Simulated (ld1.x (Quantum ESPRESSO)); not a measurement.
# A TM potential for cerium, from input to tests

Aim: build the potential from the settings below, then test how well it stands in for the atom: other configurations, scattering, ghost states and the plane-wave cutoff that it needs.

Method: ld1.x (Quantum ESPRESSO) 7.5, PBEsol, scalar-relativistic.

### Step 1. The atom and the settings

Typed settings, in words:

| Item | Value |
| --- | --- |
| element | cerium (Ce, Z = 58) |
| type | norm-conserving Troullier–Martins (Kleinman–Bylander form) |
| frozen core | [Kr] 4d10 |
| valence charge | 12 |
| reference configuration | 4f1 5s2 5p6 5d0 6s0 6p0 (charge +3) |
| partial waves | 5s (bound): rc 1.55 bohr; 5p (bound): rc 2.60 bohr; 5d (bound, empty): rc 2.80 bohr; 4f (bound): rc 1.55 bohr |
| local potential | all-electron potential smoothed inside 1.65 bohr (lloc = -2) |
| core correction | Bessel-smoothed model core inside 1.25 bohr |

The outer shells as boxes (Hund's rule for the drawing; the calculation is spin-unpolarised):

```
[Kr] core
4d [↑↓][↑↓][↑↓][↑↓][↑↓]
4f [↑ ][  ][  ][  ][  ][  ][  ]
5s [↑↓]
5p [↑↓][↑↓][↑↓]
5d [  ][  ][  ][  ][  ]
6s [  ]
6p [  ][  ][  ]
```

### Step 2. The generation run

Ce.in

```
 &input
   title='Ce', zed=58., rel=1, dft='PBESOL', iswitch=3,
   config='[Xe] 4f1 5d0 6s0 6p0',
   nld=4, rlderiv=3.05, eminld=-7.0, emaxld=5.0, deld=0.02
 /
 &inputp
   pseudotype=2, tm=.true., lloc=-2, rcloc=1.65,
   nlcc=.true., new_core_ps=.true., rcore=1.25,
   file_pseudopw='Ce.UPF', file_wfcaegen='ae.wfc', file_wfcncgen='nc.wfc', file_beta='beta', file_chi='chi'
 /
4
5S  1  0   2.00   0.00  1.55  1.55  0.0
5P  2  1   6.00   0.00  2.60  2.60  0.0
5D  3  2   0.00   0.00  2.80  2.80  0.0
4F  4  3   1.00   0.00  1.55  1.55  0.0
 &test
   configts(1)='4f1 5s2 5p6 5d0 6s0 6p0'
 /
```

Launch:

```bash
$ ld1.x < Ce.in > Ce.out
```

The output, Ce.out (without the banner and most projector matrices):

```text
     Program LD1 v.7.5
     --------------------------- All-electron run ----------------------------

     Ce
     scalar relativistic calculation

     atomic number is 58.00
     dft =PBESOL   lsd =0 sic =0 latt =0  beta=0.20 tr2=1.0E-14
     Exchange-correlation= PBESOL
                           (   1   4  10   8   0   0   0)
     mesh =1255 r(mesh) = 100.94310 a.u. xmin = -7.00 dx = 0.01250
     1 Ry =  13.60569312 eV, c = 137.03599908

     n l     nl                  e(Ry)          e(Ha)          e(eV)
     1 0     1S 1( 2.00)     -2960.2733     -1480.1366    -40276.5698
     2 0     2S 1( 2.00)      -475.4705      -237.7353     -6469.1057
     2 1     2P 1( 6.00)      -426.0671      -213.0336     -5796.9386
     3 0     3S 1( 2.00)      -103.7303       -51.8652     -1411.3232
     3 1     3P 1( 6.00)       -88.0208       -44.0104     -1197.5838
     4 0     4S 1( 2.00)       -22.3529       -11.1764      -304.1263
     4 1     4P 1( 6.00)       -17.2234        -8.6117      -234.3359
     3 2     3D 1(10.00)       -65.6950       -32.8475      -893.8265
     5 0     5S 1( 2.00)        -4.6830        -2.3415       -63.7156
     5 1     5P 1( 6.00)        -3.3768        -1.6884       -45.9439
     4 2     4D 1(10.00)        -9.8422        -4.9211      -133.9096
     4 3     4F 1( 1.00)        -2.1093        -1.0546       -28.6978
     5 2     5D 1( 0.00)        -1.7359        -0.8679       -23.6175
     6 0     6S 1( 0.00)        -1.5079        -0.7539       -20.5155
     6 1     6P 1( 0.00)        -1.1712        -0.5856       -15.9350

     final scf error:  6.3E-15 reached in  24 iterations

     Etot =  -17711.532899 Ry,   -8855.766449 Ha, -240977.681355 eV

     Ekin =   18772.291440 Ry,    9386.145720 Ha,  255410.036548 eV
     Encl =  -42815.811754 Ry,  -21407.905877 Ha, -582538.795535 eV
     Eh   =    6742.402769 Ry,    3371.201385 Ha,   91735.062991 eV
     Exc  =    -410.415354 Ry,    -205.207677 Ha,   -5583.985359 eV

     normalization and overlap integrals

     s(1S/1S) =  1.000000  <r> =   0.0246  <r2> =    0.0008  r(max) =   0.0158
     s(2S/2S) =  1.000000  <r> =   0.1052  <r2> =    0.0131  r(max) =   0.0887
     s(2P/2P) =  1.000000  <r> =   0.0924  <r2> =    0.0104  r(max) =   0.0717
     s(3S/3S) =  1.000000  <r> =   0.2788  <r2> =    0.0888  r(max) =   0.2534
     s(3P/3P) =  1.000000  <r> =   0.2768  <r2> =    0.0888  r(max) =   0.2502
     s(4S/4S) =  1.000000  <r> =   0.6374  <r2> =    0.4583  r(max) =   0.5928
     s(4P/4P) =  1.000000  <r> =   0.6749  <r2> =    0.5178  r(max) =   0.6154
     s(3D/3D) =  1.000000  <r> =   0.2537  <r2> =    0.0758  r(max) =   0.2049
     s(5S/5S) =  1.000000  <r> =   1.5016  <r2> =    2.5258  r(max) =   1.3697
     s(5P/5P) =  1.000000  <r> =   1.7136  <r2> =    3.3051  r(max) =   1.5327
     s(4D/4D) =  1.000000  <r> =   0.7443  <r2> =    0.6423  r(max) =   0.6551
     s(4F/4F) =  1.000000  <r> =   1.0592  <r2> =    1.4380  r(max) =   0.7061
     s(5D/5D) =  1.000000  <r> =   2.3307  <r2> =    6.1912  r(max) =   1.9928
     s(6S/6S) =  1.000000  <r> =   3.3740  <r2> =   12.6572  r(max) =   3.1647
     s(6P/6P) =  1.000000  <r> =   3.9313  <r2> =   17.2083  r(max) =   3.6769

     ------------------------ End of All-electron run ------------------------

     --------------------- Generating NC pseudopotential ---------------------

      Generating local potential from pseudized AE potential:
      Matching radius rcloc =   1.6500
      Enforcing V''(0)=0 (lloc=-2)

      Local pseudo, rcloc= 1.632 Estimated cut-off energy=    11.67 Ry

      Computing core charge for nlcc:

       r > 1.25 : true rho core
      Core charge pseudized with two Bessel functions
      Integrated core pseudo-charge :  15.15

      Wfc   5S  rcut= 1.552  Using Troullier-Martins method

      Wfc   5P  rcut= 2.624  Using Troullier-Martins method

      Wfc   5D  rcut= 2.828  Using Troullier-Martins method

      Wfc   4F  rcut= 1.552  Using Troullier-Martins method

     ------------------- End of pseudopotential generation -------------------

     [... the all-electron block is printed once more ...]


     Computing logarithmic derivative in   3.06739
     Computing logarithmic derivative in   3.06739
     Computing the partial wave expansion
     R is outside the sphere for l=    0 j= 0.00
     R is outside the sphere for l=    1 j= 0.00
     R is outside the sphere for l=    2 j= 0.00
     R is outside the sphere for l=    3 j= 0.00

     ---------------------- Testing the pseudopotential ----------------------

     Ce
     scalar relativistic calculation

     atomic number is 58.00   valence charge is 12.00
     dft =PBESOL   lsd =0 sic =0 latt =0  beta=0.20 tr2=1.0E-14
     mesh =1255 r(mesh) = 100.94310 xmin = -7.00 dx = 0.01250

     n l     nl             e AE (Ry)        e PS (Ry)    De AE-PS (Ry)
     4 3     4F   1( 1.00)       -2.10925       -2.10925       -0.00000
     1 0     5S   1( 2.00)       -4.68301       -4.68304        0.00003
     2 1     5P   1( 6.00)       -3.37682       -3.37682        0.00000
     3 2     5D   1( 0.00)       -1.73585       -1.73585        0.00000
     2 0     6S   1( 0.00)       -1.50786       -1.52650        0.01864  !
     3 1     6P   1( 0.00)       -1.17120       -1.19266        0.02146  !

     eps = 3.6E-15  iter =  4

     Etot =  -17711.532899 Ry,   -8855.766449 Ha, -240977.681355 eV
     Etotps =  -110.710874 Ry,     -55.355437 Ha,   -1506.298179 eV

     Ekin =      33.751045 Ry,      16.875522 Ha,     459.206358 eV
     Encl =    -140.234886 Ry,     -70.117443 Ha,   -1907.992826 eV
     Ehrt =      45.538240 Ry,      22.769120 Ha,     619.579312 eV
     Ecxc =     -46.871796 Ry,     -23.435898 Ha,    -637.723269 eV
     (Ecc =     -35.242365 Ry,     -17.621183 Ha,    -479.496804 eV)
     Epseu=      -2.893477 Ry,      -1.446738 Ha,     -39.367754 eV

     ---------------------- End of pseudopotential test ----------------------
```

Run time: 1.8 s. Hardware: 1 thread, shared host. This counts the later configuration tests of the new file too.

All-electron and pseudo partial waves u(r) = r·R(r), from the program's wave files:

| r (bohr) | 5p AE | 5p PS |
| --- | --- | --- |
| 0.140 | 0.1758 | 0.0170 |
| 0.280 | 0.1410 | 0.0666 |
| 0.420 | -0.3418 | 0.1450 |
| 0.560 | -0.4597 | 0.2461 |
| 0.700 | -0.2483 | 0.3619 |
| 0.840 | 0.0829 | 0.4830 |
| 0.980 | 0.3969 | 0.5997 |
| 1.120 | 0.6372 | 0.7022 |
| 1.260 | 0.7932 | 0.7823 |
| 1.400 | 0.8742 | 0.8340 |
| 1.540 | 0.8961 | 0.8544 |
| 1.680 | 0.8752 | 0.8444 |
| 1.820 | 0.8260 | 0.8079 |
| 1.960 | 0.7597 | 0.7512 |
| 2.100 | 0.6850 | 0.6819 |
| 2.240 | 0.6077 | 0.6070 |
| 2.380 | 0.5322 | 0.5321 |
| 2.520 | 0.4611 | 0.4611 |
| 2.660 | 0.3960 | 0.3960 |
| 2.800 | 0.3376 | 0.3376 |
| 2.940 | 0.2861 | 0.2861 |
| 3.080 | 0.2411 | 0.2411 |
| 3.220 | 0.2023 | 0.2023 |
| 3.360 | 0.1691 | 0.1691 |
| 3.500 | 0.1407 | 0.1407 |
| 3.640 | 0.1167 | 0.1167 |

(Continued in part 2 of 2.)
